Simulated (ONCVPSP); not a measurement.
# An ONCV potential for manganese, from input to tests

Do these settings give a usable potential? It is generated, then checked for transferability, scattering, ghosts and hardness.

Method: ONCVPSP 4.0.1, PBEsol, scalar-relativistic.

## 1. The design

The settings as typed:

| Property | Result |
| --- | --- |
| element | manganese (Mn, Z = 25) |
| type | optimised norm-conserving Vanderbilt (ONCV) |
| frozen core | [Ne] |
| valence charge | 15 |
| reference configuration | 3s2 3p6 3d5 4s2 |
| partial waves | 3s+4s: rc 1.10 bohr, ncon 4, nbas 9, qcut 14.3 1/bohr, 3 projectors, debl 3 Ha; 3p: rc 1.35 bohr, ncon 4, nbas 8, qcut 11.2 1/bohr, 2 projectors, debl 1.1 Ha; 3d: rc 1.15 bohr, ncon 5, nbas 9, qcut 11.8 1/bohr, 2 projectors, debl 2 Ha |
| local potential | polynomial inside 0.95 bohr (lpopt 5, dvloc0 1 Ha) |
| core correction | Teter function, fcfact 4.5, rcfact 1.55 |

The outer shells as boxes (Hund's rule for the drawing; the calculation is spin-unpolarised):

```
[Ne] core
3s [↑↓]
3p [↑↓][↑↓][↑↓]
3d [↑ ][↑ ][↑ ][↑ ][↑ ]
4s [↑↓]
```

## 2. The generation run

File Mn.dat:

```
# ATOM AND REFERENCE CONFIGURATION
# atsym  z   nc   nv     iexc    psfile
  Mn 25.00    3    4  -116133      upf
#
#   n    l    f
    1    0    2.00
    2    0    2.00
    2    1    6.00
    3    0    2.00
    3    1    6.00
    3    2    5.00
    4    0    2.00
#
# PSEUDOPOTENTIAL AND OPTIMIZATION
# lmax
    2
#
#   l,   rc,      ep,       ncon, nbas, qcut
    0    1.10    0.00    4    9   14.30
    1    1.35    0.00    4    8   11.20
    2    1.15    0.00    5    9   11.80
#
# LOCAL POTENTIAL
# lloc, lpopt,  rc(5),   dvloc0
    4    5    0.95    1.00
#
# VANDERBILT-KLEINMAN-BYLANDER PROJECTORs
# l, nproj, debl
    0    3    3.00
    1    2    1.10
    2    2    2.00
#
# MODEL CORE CHARGE
# icmod, fcfact, rcfact
    3    4.50    1.55
#
# LOG DERIVATIVE ANALYSIS
# epsh1, epsh2, depsh
   -5.00    5.00    0.04
#
# OUTPUT GRID
# rlmax, drl
    6.00    0.01
#
# TEST CONFIGURATIONS
# ncnf
    4
# nvcnf
#   n    l    f
    4
    3    0    2.00
    3    1    6.00
    3    2    5.00
    4    0    1.00
#
    4
    3    0    2.00
    3    1    6.00
    3    2    5.00
    4    0    0.00
#
    4
    3    0    2.00
    3    1    6.00
    3    2    4.00
    4    0    0.00
#
    5
    3    0    2.00
    3    1    6.00
    3    2    5.00
    4    0    1.00
    4    1    1.00
#
```

Started as:

```console
$ oncvpsp.x < Mn.dat > Mn.out
```

Output in Mn.out (without the consistency checks and plot data):

```text
ONCVPSP  (Optimized Norm-Conservinng Vanderbilt PSeudopotential)
scalar-relativistic version 4.0.1

#   n    l    f        energy (Ha)
    1    0    2.00    -2.3602738E+02
    2    0    2.00    -2.7308692E+01
    2    1    6.00    -2.3143214E+01
    3    0    2.00    -3.1473679E+00
    3    1    6.00    -2.0021958E+00
    3    2    5.00    -2.4968332E-01
    4    0    2.00    -1.8833920E-01

Reference configufation results
  iterations    29
  all-electron total energy (Ha)   -1.15716478D+03

Begin loop to  construct optimized pseudo wave functions
and semi-local pseudopoentials for all angular momenta

   Wellstate for l =  0  n =  5
     eigenvalue =   2.8117
     asymptotic potential =   3.3117
     half-point radius =  2.3805

Calculating optimized projector #   1

 for l=   0

    Fraction of norm inside rc  0.803281
    Optimizing pswf for qcut=  14.29 a_B^-1,  ecut= 102.05 Ha
    Residual kinetic energy error=  5.90D-09 Ha

    Energy error per electron        Cutoff
         Ha          eV             Ha
         0.01000     0.27211       43.77
         0.00100     0.02721       56.93
         0.00010     0.00272       67.75
         0.00001     0.00027       77.32

Calculating optimized projector #   2

 for l=   0

    Fraction of norm inside rc  0.030154
    Optimizing pswf for qcut=  14.29 a_B^-1,  ecut= 102.05 Ha
    Residual kinetic energy error=  3.75D-10 Ha

    Energy error per electron        Cutoff
         Ha          eV             Ha
         0.01000     0.27211       29.32
         0.00100     0.02721       45.04
         0.00010     0.00272       58.40
         0.00001     0.00027       69.62

Calculating optimized projector #   3

 for l=   0

    Fraction of norm inside rc  0.049889
    Optimizing pswf for qcut=  14.29 a_B^-1,  ecut= 102.05 Ha
    Residual kinetic energy error=  4.21D-09 Ha

    Energy error per electron        Cutoff
         Ha          eV             Ha
         0.01000     0.27211       37.93
         0.00100     0.02721       52.50
         0.00010     0.00272       64.90
         0.00001     0.00027       75.28

WARNING wellstate: negative energy specified for n= 4 l=  1
WARNING scattering state with energy  0.25000000
WARNING will be used for the first projector

   Wellstate for l =  1  n =  4
     eigenvalue =   0.2500
     asymptotic potential =   0.7500
     half-point radius =  3.2676

Calculating optimized projector #   1

 for l=   1

    Fraction of norm inside rc  0.883653
    Optimizing pswf for qcut=  11.19 a_B^-1,  ecut=  62.63 Ha
    Residual kinetic energy error=  8.70D-09 Ha

    Energy error per electron        Cutoff
         Ha          eV             Ha
         0.01000     0.27211       24.13
         0.00100     0.02721       31.75
         0.00010     0.00272       38.66
         0.00001     0.00027       45.00

Calculating optimized projector #   2

 for l=   1

    Fraction of norm inside rc  0.060362
    Optimizing pswf for qcut=  11.19 a_B^-1,  ecut=  62.63 Ha
    Residual kinetic energy error=  6.73D-09 Ha

    Energy error per electron        Cutoff
         Ha          eV             Ha
         0.01000     0.27211       18.47
         0.00100     0.02721       26.18
         0.00010     0.00272       33.08
         0.00001     0.00027       38.98

   Wellstate for l =  2  n =  5
     eigenvalue =   1.7503
     asymptotic potential =   2.2503
     half-point radius =  3.8660

Calculating optimized projector #   1

 for l=   2

    Fraction of norm inside rc  0.569021
    Optimizing pswf for qcut=  11.81 a_B^-1,  ecut=  69.71 Ha
    Residual kinetic energy error=  3.24D-04 Ha

    Energy error per electron        Cutoff
         Ha          eV             Ha
         0.01000     0.27211       53.64
         0.00100     0.02721       64.12
         0.00010     0.00272      131.45
         0.00001     0.00027      219.62

Calculating optimized projector #   2

 for l=   2

    Fraction of norm inside rc  0.067753
    Optimizing pswf for qcut=  11.81 a_B^-1,  ecut=  69.71 Ha
    Residual kinetic energy error=  2.22D-04 Ha

    Energy error per electron        Cutoff
         Ha          eV             Ha
         0.01000     0.27211       49.77
         0.00100     0.02721       62.38
         0.00010     0.00272       75.98
         0.00001     0.00027      162.67

Construct Vanderbilt / Kleinmman-Bylander projectors

B matrix Hermiticity error, ll=   0
   1   2    2.6965E-04
   1   3   -7.7401E-04
   2   3    1.0831E-04

  Orthonormal projector coefficients  2.4797E+01  1.4770E+00  2.0324E-01

B matrix Hermiticity error, ll=   1
   1   2    2.3175E-04

  Orthonormal projector coefficients  3.8597E+00  4.7897E-01

B matrix Hermiticity error, ll=   2
   1   2   -1.6936E-04

  Orthonormal projector coefficients -1.1174E+01 -3.4105E+00

Model core correction analysis
  based on d2Exc/dn_idn_j

d2excae - all-electron derivatives

   -4.192311D-02   -3.886650D-02   -2.761807D-02   -2.041362D-03
   -3.886677D-02   -3.716145D-02   -2.734436D-02   -2.506734D-03
   -2.761858D-02   -2.734464D-02   -2.505313D-02   -7.852560D-03
   -2.041309D-03   -2.506576D-03   -7.850430D-03   -3.123037D-02

d2excps - pseudofunction derivatives with no core correction

   -4.394725D-02   -4.104438D-02   -3.117838D-02   -2.185930D-03
   -4.104458D-02   -3.925632D-02   -3.037230D-02   -2.679064D-03
   -3.117884D-02   -3.037257D-02   -2.687727D-02   -8.052441D-03
   -2.185875D-03   -2.678910D-03   -8.050318D-03   -3.124049D-02

rms 2nd derivative error    2.018174E-03

rmatch, rhocmatch    0.4362   35.8711

Teter function model core charge with specified parameters

d2excps - pseudofunction derivatives with core correction

   -4.020092D-02   -3.720573D-02   -2.849317D-02   -1.914420D-03
   -3.720596D-02   -3.507426D-02   -2.765384D-02   -2.399561D-03
   -2.849358D-02   -2.765404D-02   -2.495797D-02   -7.861139D-03
   -1.914349D-03   -2.399390D-03   -7.859010D-03   -3.122201D-02

rms 2nd derivative error    9.561052E-04

Pseudoatom total energy -104.075737

Diagnostic tests using Vanderbilt-Kleinman-Bylander pseudopotentials
  1 or more projectors used as specified by nproj input data

   l    rcore       rmatch      e in        delta e   norm test  slope test

   0   1.1024142   1.1358859  -3.1473679  -0.0000071   1.0001641   1.0001848
   0   1.1024142   1.1358859  -0.1883392   0.0000076   1.0001131   1.0000781
   0   1.1024142   1.1358859   2.8116608   0.0001740   1.0004920   1.0004920

   1   1.3510647   1.3920860  -2.0021958   0.0000005   1.0001336   1.0001469
   1   1.3510647   1.3920860   0.2500000   0.0000325   1.0002872   1.0002872

   2   1.1564548   1.1915673  -0.2496833   0.0000007   1.0000914   1.0000918
   2   1.1564548   1.1915673   1.7503167  -0.0000040   1.0002898   1.0002898

 Testing for bound ghosts
   n   l    E NL Schr. Eq   E Basis Diag.   E Cutoff

   1   0       -3.147375       -3.147268    368.47
   2   0       -0.188332        0.192754    368.47

   2   1       -2.002195       -2.002159    166.30

   3   2       -0.249683       -0.231544    331.05

 Testing for highly-localized positive-energy ghosts
       l    <radius>/rc     E Basis Diag.   E Cutoff

Test configuration 0

   n   l     f        eae           eps        diff
   1   0  2.0000 -236.02738122
   2   0  2.0000  -27.30869210
   2   1  6.0000  -23.14321383
   3   0  2.0000   -3.14736793   -3.14737507   -7.14D-06
   3   1  6.0000   -2.00219575   -2.00219528    4.70D-07
   3   2  5.0000   -0.24968332   -0.24968265    6.74D-07
   4   0  2.0000   -0.18833920   -0.18833158    7.62D-06

    Total energies and differences
      AE_ref= -1.15716478D+03  AE_tst= -1.15716478D+03  dif=  0.00D+00
      PS_ref= -1.04075737D+02  PS_tst= -1.04075737D+02  dif= -2.27D-13
      PSP excitation error=  2.27D-13

Test configuration 1

   n   l     f        eae           eps        diff
   1   0  2.0000 -236.33228963
   2   0  2.0000  -27.60675663
   2   1  6.0000  -23.44185977
   3   0  2.0000   -3.44982443   -3.44977384    5.06D-05
   3   1  6.0000   -2.30512070   -2.30497996    1.41D-04
   3   2  5.0000   -0.54883277   -0.54891626   -8.35D-05
   4   0  1.0000   -0.43651714   -0.43648035    3.68D-05

    Total energies and differences
      AE_ref= -1.15716478D+03  AE_tst= -1.15685488D+03  dif=  3.10D-01
      PS_ref= -1.04075737D+02  PS_tst= -1.03765826D+02  dif=  3.10D-01
      PSP excitation error= -9.27D-06

Test configuration 2

   n   l     f        eae           eps        diff
   1   0  2.0000 -236.68849547
   2   0  2.0000  -27.95261735
   2   1  6.0000  -23.78859054
   3   0  2.0000   -3.80054274   -3.80043330    1.09D-04
   3   1  6.0000   -2.65597507   -2.65566112    3.14D-04
   3   2  5.0000   -0.89231028   -0.89253502   -2.25D-04

    Total energies and differences
      AE_ref= -1.15716478D+03  AE_tst= -1.15628482D+03  dif=  8.80D-01
      PS_ref= -1.04075737D+02  PS_tst= -1.03195782D+02  dif=  8.80D-01
      PSP excitation error=  5.68D-06

Test configuration 3

   n   l     f        eae           eps        diff
   1   0  2.0000 -237.38077616
   2   0  2.0000  -28.66941917
   2   1  6.0000  -24.50321923
   3   0  2.0000   -4.46683287   -4.46681792    1.50D-05
   3   1  6.0000   -3.31251177   -3.31284586   -3.34D-04
   3   2  4.0000   -1.51270486   -1.51206190    6.43D-04

    Total energies and differences
      AE_ref= -1.15716478D+03  AE_tst= -1.15509120D+03  dif=  2.07D+00
      PS_ref= -1.04075737D+02  PS_tst= -1.02002222D+02  dif=  2.07D+00
      PSP excitation error=  6.60D-05

Test configuration 4

   n   l     f        eae           eps        diff
   1   0  2.0000 -236.08715759
   2   0  2.0000  -27.36519344
   2   1  6.0000  -23.19989860
   3   0  2.0000   -3.20693657   -3.20692312    1.34D-05
   3   1  6.0000   -2.06189312   -2.06182011    7.30D-05
   3   2  5.0000   -0.30678968   -0.30683522   -4.55D-05
   4   0  1.0000   -0.22434306   -0.22432809    1.50D-05
   4   1  1.0000   -0.07782860   -0.07782299    5.62D-06

    Total energies and differences
      AE_ref= -1.15716478D+03  AE_tst= -1.15702203D+03  dif=  1.43D-01
      PS_ref= -1.04075737D+02  PS_tst= -1.03932986D+02  dif=  1.43D-01
      PSP excitation error= -5.20D-06
```

Run time: 5.3 s. Hardware: 1 thread, shared host.

The projector energies used in the p channel were -2.002, 0.250 Ha; the program set a typed value aside.

Partial waves on a coarse radial grid (AE all-electron, PS pseudo):

| r (bohr) | 3d AE | 3d PS |
| --- | --- | --- |
| 0.068 | 0.0234 | 0.0048 |
| 0.135 | 0.1136 | 0.0356 |
| 0.202 | 0.2479 | 0.1102 |
| 0.270 | 0.3961 | 0.2337 |
| 0.338 | 0.5341 | 0.3925 |
| 0.405 | 0.6492 | 0.5597 |
| 0.473 | 0.7412 | 0.7148 |
| 0.540 | 0.8077 | 0.8340 |
| 0.608 | 0.8527 | 0.9109 |
| 0.675 | 0.8780 | 0.9426 |
| 0.742 | 0.8878 | 0.9398 |
| 0.810 | 0.8855 | 0.9164 |
| 0.878 | 0.8737 | 0.8867 |
| 0.945 | 0.8553 | 0.8588 |
| 1.013 | 0.8318 | 0.8322 |
| 1.080 | 0.8053 | 0.8052 |
| 1.148 | 0.7762 | 0.7761 |
| 1.215 | 0.7464 | 0.7463 |
| 1.283 | 0.7155 | 0.7154 |
| 1.350 | 0.6851 | 0.6850 |
| 1.418 | 0.6545 | 0.6545 |
| 1.485 | 0.6251 | 0.6250 |
| 1.553 | 0.5960 | 0.5959 |
| 1.620 | 0.5682 | 0.5682 |
| 1.688 | 0.5412 | 0.5411 |
| 1.755 | 0.5155 | 0.5155 |

Densities times 4π (e/bohr³); a dash where the program caps the true core:

| r (bohr) | pseudo valence | true core | model core |
| --- | --- | --- | --- |
| 0.068 | 1.146 | – | 156.3 |
| 0.202 | 9.681 | – | 121.4 |
| 0.338 | 25.2 | 143.1 | 71.76 |
| 0.473 | 36.47 | 21.01 | 31.55 |
| 0.608 | 35.69 | 2.824 | 9.68 |
| 0.742 | 26.92 | 0.3724 | 1.842 |
| 0.878 | 17.43 | 0.04735 | 0.1425 |
| 1.013 | 10.66 | 0.006123 | 5.981e-05 |
| 1.148 | 6.368 | 0.0007963 | 0.003227 |
| 1.283 | 3.808 | 0.000105 | 0.0003391 |
| 1.418 | 2.33 | 1.406e-05 | 9.586e-05 |
| 1.553 | 1.481 | 1.929e-06 | 9.585e-05 |
| 1.688 | 0.9878 | 2.781e-07 | 1e-07 |

## 3. Transferability, from the output's test configurations

Energies count from the reference configuration 3s2 3p6 3d5 4s2; the error is all-electron less pseudo.

| valence configuration | charge | ΔE all-electron (eV) | error AE − PS (meV) |
| --- | --- | --- | --- |
| 3s2 3p6 3d5 4s1 | +1 | 8.433 | -0.3 |
| 3s2 3p6 3d5 4s0 | +2 | 23.945 | +0.2 |
| 3s2 3p6 3d4 4s0 | +3 | 56.425 | +1.8 |
| 3s2 3p6 3d5 4s1 4p1 | 0 | 3.884 | -0.1 |

## 4. Logarithmic derivatives

Taken from the files of the generation run. The phase is arctan(r·R′/R) of the radial function R, unwrapped, with energies in Ha. A pole is an energy at which the radial function vanishes at the test radius. The pseudo phase is shifted by a multiple of π to meet the all-electron one at the reference energy. Levels narrower than the energy grid can be missing from the poles. The last column is the largest difference on the grid between −0.5 and +0.5 Ha.

```tsv
channel	radius (bohr)	reference (Ha)	poles AE	poles PS	window around the reference with phases within 0.05 rad (Ha)	largest difference near zero (rad)
s	1.12	-0.19	-0.92	-0.92	the whole range	0.000
p	1.37	-2.00	-1.14	-1.14	the whole range	0.000
d	1.17	-0.25	1.57	1.57	the whole range	0.000
```

Phases (rad) along the scan:

| E (Ha) | p AE | p PS | s AE | s PS |
| --- | --- | --- | --- | --- |
| -4.96 | 1.151 | 1.151 | 0.048 | 0.048 |
| -4.48 | 1.083 | 1.083 | -0.432 | -0.432 |
| -4.00 | 0.973 | 0.973 | -0.830 | -0.830 |
| -3.52 | 0.760 | 0.760 | -1.089 | -1.089 |
| -3.04 | 0.259 | 0.259 | -1.254 | -1.254 |
| -2.56 | -0.647 | -0.647 | -1.364 | -1.364 |
| -2.08 | -1.206 | -1.205 | -1.444 | -1.444 |
| -1.60 | -1.445 | -1.445 | -1.504 | -1.504 |
| -1.12 | -1.576 | -1.576 | -1.553 | -1.553 |
| -0.64 | -1.665 | -1.665 | -1.595 | -1.595 |
| -0.16 | -1.740 | -1.740 | -1.632 | -1.632 |
| 0.32 | -1.811 | -1.811 | -1.666 | -1.666 |
| 0.80 | -1.891 | -1.891 | -1.699 | -1.699 |
| 1.28 | -1.991 | -1.991 | -1.732 | -1.732 |
| 1.76 | -2.131 | -2.131 | -1.767 | -1.767 |
| 2.24 | -2.350 | -2.350 | -1.805 | -1.805 |
| 2.72 | -2.714 | -2.714 | -1.847 | -1.847 |
| 3.20 | -3.240 | -3.242 | -1.897 | -1.897 |
| 3.68 | -3.733 | -3.735 | -1.957 | -1.957 |
| 4.16 | -4.048 | -4.050 | -2.033 | -2.033 |
| 4.64 | -4.235 | -4.237 | -2.133 | -2.133 |

## 5. Plane-wave cutoff and ghosts

From the same output: the cutoffs (Ha) at which the residual kinetic energy of the hardest occupied pseudo-wave falls to 1 and 0.1 mHa per electron are 64 Ha and 131 Ha.

The program's own ghost test: no bound ghost flagged; no localised positive-energy state flagged.

Cutoff (Ha) at which the first wave of each channel reaches a given error (Ha per electron):

| error | s | p | d |
| --- | --- | --- | --- |
| 1.0e-02 | 43.8 | 24.1 | 53.6 |
| 3.2e-03 | 50.5 | 28.0 | 59.2 |
| 1.0e-03 | 56.9 | 31.7 | 64.1 |
| 3.2e-04 | 62.4 | 35.3 | 70.5 |
| 1.0e-04 | 67.8 | 38.7 | 131.5 |
| 3.2e-05 | 72.7 | 41.9 | 201.3 |
| 1.0e-05 | 77.3 | 45.0 | 219.6 |

## 6. Summary of results

| quantity | value |
| --- | --- |
| cutoffs for 1 and 0.1 mHa per electron, occupied waves | 64 Ha and 131 Ha |
| bound ghosts | none found |
| GHOST(+) flags | none at low energy |
| largest test error (AE − PS) | +1.8 meV, for 3s2 3p6 3d4 4s0 |
| largest phase difference near zero energy, channels read | 0.000 rad |
| rms error of d²Exc/dn², without and with the model core | 2.02 and 0.96 mHa |
| projector energies reset by the program | p: -2.002, 0.250 Ha |

What this shows: The worst unpolarised test, 3s2 3p6 3d4 4s0, is off by 1.8 meV on 56.4 eV; by total energies transferability rates as very good. It counts as hard, with 64 Ha needed at the looser tolerance. No bound ghost shows below the valence levels. Near zero energy the phases of the channels with partial waves agree within 0.001 rad. All of this concerns the isolated atom, not yet a solid.
